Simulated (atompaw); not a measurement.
**A PAW (atompaw) potential for ytterbium, from input to tests**

Task: generate the file, and judge it by its logarithmic derivatives, its ghosts and its cutoff.

Method: atompaw 4.2.0.5, PBE, scalar-relativistic.

## 1. The design

Typed settings, in words:

```json
{
  "element": "ytterbium (Yb, Z = 70)",
  "type": "PAW",
  "frozen core": "[Kr] 4d10 5s2",
  "valence charge": "22",
  "reference configuration": "4f14 5p6 5d0 6s2 6p0",
  "partial waves": "6s (bound): rc 3.00 bohr; 6s channel at 3.35 Ry: rc 3.00 bohr; 5p (bound): rc 1.65 bohr; 6p (bound, empty): rc 3.00 bohr; 5d (bound, empty): rc 2.30 bohr; 5d channel at 0.35 Ry: rc 3.00 bohr; 4f (bound): rc 1.35 bohr; 4f channel at 0.45 Ry: rc 1.35 bohr",
  "local potential": "bessel scheme, radius 2.50 bohr",
  "core correction": "smooth core density matched at 2.85 bohr",
  "augmentation charge": "besselshape compensation charge, radius 2.70 bohr; PAW radius 3.00 bohr; waves and projectors: custom rrkj gramschmidtortho"
}
```

The nodes and maxima of the atom's own shells, from an earlier all-electron run, set the scale for the radii.

All-electron outer shells of the reference configuration (PBE, scalar-relativistic, ld1.x):

```
shell  level (eV)  outermost node (bohr)  outermost maximum (bohr)
   4d     -177.93                   0.24                      0.49
   5s      -54.92                   0.58                      1.07
   5p      -27.42                   0.62                      1.24
   6s       -3.92                   1.47                      3.28
   4f       -3.01                      –                      0.49
   6p       -1.11                   1.81                      4.66
   5d       -0.67                   0.70                      2.12
```

## 2. The generation run

File Yb.input:

```
Yb 70
GGA-PBE scalarrelativistic loggrid 2001 logderivrange -4 5 226
6 6 5 4 0 0
6 1 0
5 2 0
0 0 0
c
c
c
c
c
v
c
c
c
v
v
c
c
v
v
3
3.00 2.70 2.50 2.85
y
3.35
n
n
y
0.35
n
y
0.45
n
custom rrkj gramschmidtortho besselshape
bessel
3.00
3.00
1.65
3.00
2.30
3.00
1.35
1.35
PWSCFOUT
UPFDX 0.0125d0 UPFXMIN -7.d0 UPFZMESH 70.d0
END
```

Launch:

```sh
atompaw < Yb.input > Yb.log
```

What the program wrote to the file Yb (summary file):

```text
 Completed calculations for Yb (AE)

 Exchange-correlation type: GGA, Perdew-Burke-Ernzerhof

 Radial integration grid is logarithmic 
 r0 =   9.7284957E-05 h =   6.8099470E-03   n =      2001 rmax =   8.0000000E+01

 Scalar relativistic calculation

 AEatom converged in  72 iterations
   nz     =  70.00
   delta  =       1.908638266126E-15

 All Electron Orbital energies:         
  n  l      occupancy      energy
  1  0      2.0000000E+00 -4.5014853E+03
  2  0      2.0000000E+00 -7.6265601E+02
  3  0      2.0000000E+00 -1.7190184E+02
  4  0      2.0000000E+00 -3.3818710E+01
  5  0      2.0000000E+00 -4.0371736E+00
  6  0      2.0000000E+00 -2.8813372E-01
  2  1      6.0000000E+00 -6.7208929E+02
  3  1      6.0000000E+00 -1.4460612E+02
  4  1      6.0000000E+00 -2.4861437E+01
  5  1      6.0000000E+00 -2.0157664E+00
  6  1      0.0000000E+00 -8.1342736E-02
  3  2      1.0000000E+01 -1.1139965E+02
  4  2      1.0000000E+01 -1.3078161E+01
  5  2      0.0000000E+00 -4.9093277E-02
  4  3      1.4000000E+01 -2.2178771E-01

 Total energy
   Total                    :   -28119.60969856126758

 ---
 Completed calculations for Yb (SC)

 Exchange-correlation type: GGA, Perdew-Burke-Ernzerhof

 Radial integration grid is logarithmic 
 r0 =   9.7284957E-05 h =   6.8099470E-03   n =      2001 rmax =   8.0000000E+01

 Scalar relativistic calculation

 SCatom converged in   4 iterations
   nz     =  70.00
   delta  =       9.160183076307E-15

 Valence Electron Orbital energies:         
  n  l      occupancy      energy
   6  0      2.0000000E+00 -2.8813372E-01
   5  1      6.0000000E+00 -2.0157664E+00
   6  1      0.0000000E+00 -8.1342736E-02
   5  2      0.0000000E+00 -4.9093277E-02
   4  3      1.4000000E+01 -2.2178771E-01

 Total energy
   Total                    :   -28119.60969856293377
   Valence                  :     -938.52965791850113

 PAW parameters: 
       lmax =            3
         rc =    3.0029675806369642     
        irc =         1519
   rc_shape =    2.7113544412651214     
    rc_vloc =    2.5156622668241897     
    rc_core =    2.8631710875027387     
   Vloc: truncated form - Vps(r)=A.sin(qr)/r for r<rc
   Projector type: RRKJ pseudization + Gram-Schmidt ortho.
   Bessel compensation charge shape zeroed at   2.7114E+00

 Number of basis functions     8
 No.   n  nodes  l      Energy         Cp coeff         Occ
  1    6    5    0   -0.2881337E+00  0.1000000E+01  0.2000000E+01
  2  999    6    0    0.3350000E+01  0.1170023E+00  0.0000000E+00
  3    5    3    1   -0.2015766E+01  0.1000000E+01  0.6000000E+01
  4    6    4    1   -0.8134274E-01  0.9911933E+00  0.0000000E+00
  5    5    2    2   -0.4909328E-01  0.1000000E+01  0.0000000E+00
  6  999    3    2    0.3500000E+00  0.4366591E-01  0.0000000E+00
  7    4    0    3   -0.2217877E+00  0.1000000E+01  0.1400000E+02
  8  999    1    3    0.4500000E+00  0.1186790E+00  0.0000000E+00

 Eigenvalues of overlap operator (in the basis of projectors):
    1        4.48105473E-01
    2        5.27628291E-01
    3        2.29028112E+00
    4        4.04468488E+00
    5        5.48539600E+01
    6        6.10361702E+01
    7        1.42669785E+02
    8        4.05092576E+02

 Orbital leakage outside PAW augmentation regions
   orb  is_core?  %out_of_sphere
   1 0    T           0.00
   2 0    T           0.00
   3 0    T           0.00
   4 0    T           0.00
   5 0    T           0.12
   6 0    F          72.41
   2 1    T           0.00
   3 1    T           0.00
   4 1    T           0.00
   5 1    F           1.20
   6 1    F          93.53
   3 2    T           0.00
   4 2    T           0.00
   5 2    F          57.52
   4 3    F           0.64

 Summary of PAW energies
   Total valence energy     :   -938.52966009227998
   Smooth energy            :     95.70730118865139
   One center               :  -1034.23696128093138
   Smooth kinetic           :     92.41222425904290
   Vloc energy              :     16.87574601727055
   Smooth exch-corr         :    -16.27181391792224
   One-center xc            :   -569.27657634936554
```

It took 44 s on 1 thread of Intel Xeon Platinum 8488C, shared host.

All-electron and pseudo partial waves u(r) = r·R(r), from the program's wave files:

| r (bohr) | 5d AE | 5d PS | 6s AE | 6s PS |
| --- | --- | --- | --- | --- |
| 0.115 | 0.1163 | 0.0006 | -0.0524 | 0.0134 |
| 0.231 | -0.0039 | 0.0047 | -0.0226 | 0.0273 |
| 0.346 | -0.1517 | 0.0154 | 0.1382 | 0.0417 |
| 0.462 | -0.1753 | 0.0349 | 0.1131 | 0.0571 |
| 0.577 | -0.1099 | 0.0639 | -0.0136 | 0.0735 |
| 0.692 | -0.0099 | 0.1024 | -0.1387 | 0.0912 |
| 0.808 | 0.0942 | 0.1492 | -0.2192 | 0.1106 |
| 0.923 | 0.1869 | 0.2010 | -0.2478 | 0.1314 |
| 1.038 | 0.2646 | 0.2551 | -0.2340 | 0.1538 |
| 1.154 | 0.3277 | 0.3086 | -0.1897 | 0.1779 |
| 1.269 | 0.3765 | 0.3574 | -0.1267 | 0.2033 |
| 1.385 | 0.4139 | 0.3999 | -0.0532 | 0.2303 |
| 1.500 | 0.4413 | 0.4338 | 0.0232 | 0.2581 |
| 1.615 | 0.4610 | 0.4589 | 0.0986 | 0.2866 |
| 1.731 | 0.4747 | 0.4758 | 0.1707 | 0.3159 |
| 1.846 | 0.4834 | 0.4855 | 0.2364 | 0.3449 |
| 1.962 | 0.4883 | 0.4900 | 0.2962 | 0.3739 |
| 2.077 | 0.4904 | 0.4911 | 0.3485 | 0.4019 |
| 2.192 | 0.4902 | 0.4904 | 0.3940 | 0.4288 |
| 2.308 | 0.4884 | 0.4884 | 0.4332 | 0.4543 |
| 2.423 | 0.4853 | 0.4853 | 0.4659 | 0.4776 |
| 2.538 | 0.4813 | 0.4813 | 0.4928 | 0.4986 |
| 2.654 | 0.4766 | 0.4766 | 0.5148 | 0.5170 |
| 2.769 | 0.4715 | 0.4715 | 0.5318 | 0.5324 |
| 2.885 | 0.4659 | 0.4659 | 0.5447 | 0.5448 |
| 3.000 | 0.4602 | 0.4602 | 0.5537 | 0.5537 |

## 3. Does it scatter like the atom?

Taken from the files of the generation run. The phase is arctan(r·u′/u) with u = r·R, unwrapped, with energies in Ry. A pole is an energy at which the radial function vanishes at the test radius. The pseudo phase is shifted by a multiple of π to meet the all-electron one at the reference energy. Levels narrower than the energy grid can be missing from the poles. The last column is the largest difference on the grid between −1 and +1 Ry.

| channel | radius (bohr) | reference (Ry) | poles AE | poles PS | window around the reference with phases within 0.05 rad (Ry) | largest difference near zero (rad) |
| --- | --- | --- | --- | --- | --- | --- |
| s | 3.00 | -0.29 | 1.82 | 1.81 | -3.9 to 4.6 | 0.002 |
| p | 3.00 | -0.08 | -1.93, 3.13 | -1.93, 2.65 | below 0.8 | 0.051 |
| d | 3.00 | -0.05 | 0.66 | 0.66 | below 2.6 | 0.000 |
| f | 3.00 | -0.22 | -0.22, 3.40 | -0.22, 3.49 | below 4.6 | 0.000 |

Phases (rad) along the scan:

| E (Ry) | p AE | p PS | f AE | f PS |
| --- | --- | --- | --- | --- |
| -4.00 | 1.388 | 1.387 | 1.418 | 1.418 |
| -3.52 | 1.371 | 1.370 | 1.410 | 1.410 |
| -3.04 | 1.346 | 1.344 | 1.400 | 1.400 |
| -2.56 | 1.292 | 1.290 | 1.388 | 1.388 |
| -2.08 | -0.285 | -0.290 | 1.374 | 1.374 |
| -1.60 | -1.754 | -1.755 | 1.355 | 1.355 |
| -1.12 | -1.833 | -1.835 | 1.329 | 1.329 |
| -0.64 | -1.916 | -1.917 | 1.287 | 1.288 |
| -0.16 | -2.058 | -2.058 | -1.762 | -1.762 |
| 0.32 | -2.412 | -2.416 | -1.940 | -1.940 |
| 0.80 | -3.453 | -3.505 | -2.101 | -2.101 |
| 1.28 | -4.239 | -4.287 | -2.548 | -2.546 |
| 1.76 | -4.491 | -4.532 | -3.759 | -3.747 |
| 2.24 | -4.604 | -4.647 | -4.379 | -4.370 |
| 2.72 | -4.670 | -4.722 | -4.580 | -4.571 |
| 3.20 | -4.718 | -4.787 | -4.681 | -4.670 |
| 3.68 | -4.759 | -4.861 | -4.752 | -4.736 |
| 4.16 | -4.799 | -4.974 | -4.819 | -4.793 |
| 4.64 | -4.845 | -5.242 | -4.905 | -4.854 |

## 4. Plane-wave convergence, by spherical Bessel functions

This step uses the generator's waves and projectors in a separate script. Basis: spherical Bessel functions vanishing at 20 bohr, q² up to the cutoff; potential fixed at the reference.

All-electron valence levels (Ry): 6s -0.2881, 5p -2.0158, 6p -0.0813, 5d -0.0491, 4f -0.2218. The lowest levels of each channel (Ry) by cutoff; the last column sums, over occupied levels, occupation times the distance from the level at 400 Ry. A positive value at high cutoff is not a bound level.

| cutoff (Ry) | s #1 | p #1 | p #2 | d #1 | f #1 | Σ f·Δε (mRy) |
| --- | --- | --- | --- | --- | --- | --- |
| 8 | -0.2881 | -1.0011 | -0.0812 | 0.0126 | 0.0978 | 10561.3 |
| 15 | -0.2881 | -1.9468 | -0.0813 | -0.0465 | 0.0978 | 4887.2 |
| 30 | -0.2881 | -2.0154 | -0.0813 | -0.0490 | 0.0977 | 4475.2 |
| 45 | -0.2881 | -2.0156 | -0.0813 | -0.0490 | -0.0430 | 2503.3 |
| 60 | -0.2881 | -2.0157 | -0.0813 | -0.0491 | -0.1990 | 319.4 |
| 90 | -0.2881 | -2.0157 | -0.0813 | -0.0491 | -0.2205 | 18.3 |
| 110 | -0.2881 | -2.0157 | -0.0813 | -0.0491 | -0.2214 | 4.8 |
| 140 | -0.2881 | -2.0157 | -0.0813 | -0.0491 | -0.2216 | 2.0 |
| 160 | -0.2881 | -2.0157 | -0.0813 | -0.0491 | -0.2217 | 1.0 |
| 200 | -0.2881 | -2.0157 | -0.0813 | -0.0491 | -0.2217 | 0.4 |
| 400 | -0.2881 | -2.0157 | -0.0813 | -0.0491 | -0.2218 | 0.0 |

The sum stays within 10 mRy from 110 Ry and within 1 mRy from 160 Ry. The sum leaves out empty levels, which can need more. Ghost test: no level below the all-electron spectrum of its channel (s, p, d, f tested).

## 5. Summary of results

| quantity | value |
| --- | --- |
| cutoffs for 10 and 1 mRy, occupied levels | 110 Ry and 160 Ry |
| bound ghosts | none found |
| largest phase difference near zero energy, channels read | 0.051 rad |
| lowest eigenvalue of the overlap (Bessel basis) | 0.284 (d) |
| share of valence orbitals outside the PAW sphere | 6s 72 %, 5p 1 %, 6p 94 %, 5d 58 %, 4f 1 % |
| UPF file | written |

The potential is hard: the looser tolerance needs 110 Ry. The slowest occupied level is 4f: taken alone it needs 100 Ry to come within 1 mRy, against 30 Ry for 5p. The Bessel-basis test finds no level below the valence levels. Of the channels read, p scatters worst near zero energy, by up to 0.05 rad. These are tests on the free atom; a crystal test is still owed.
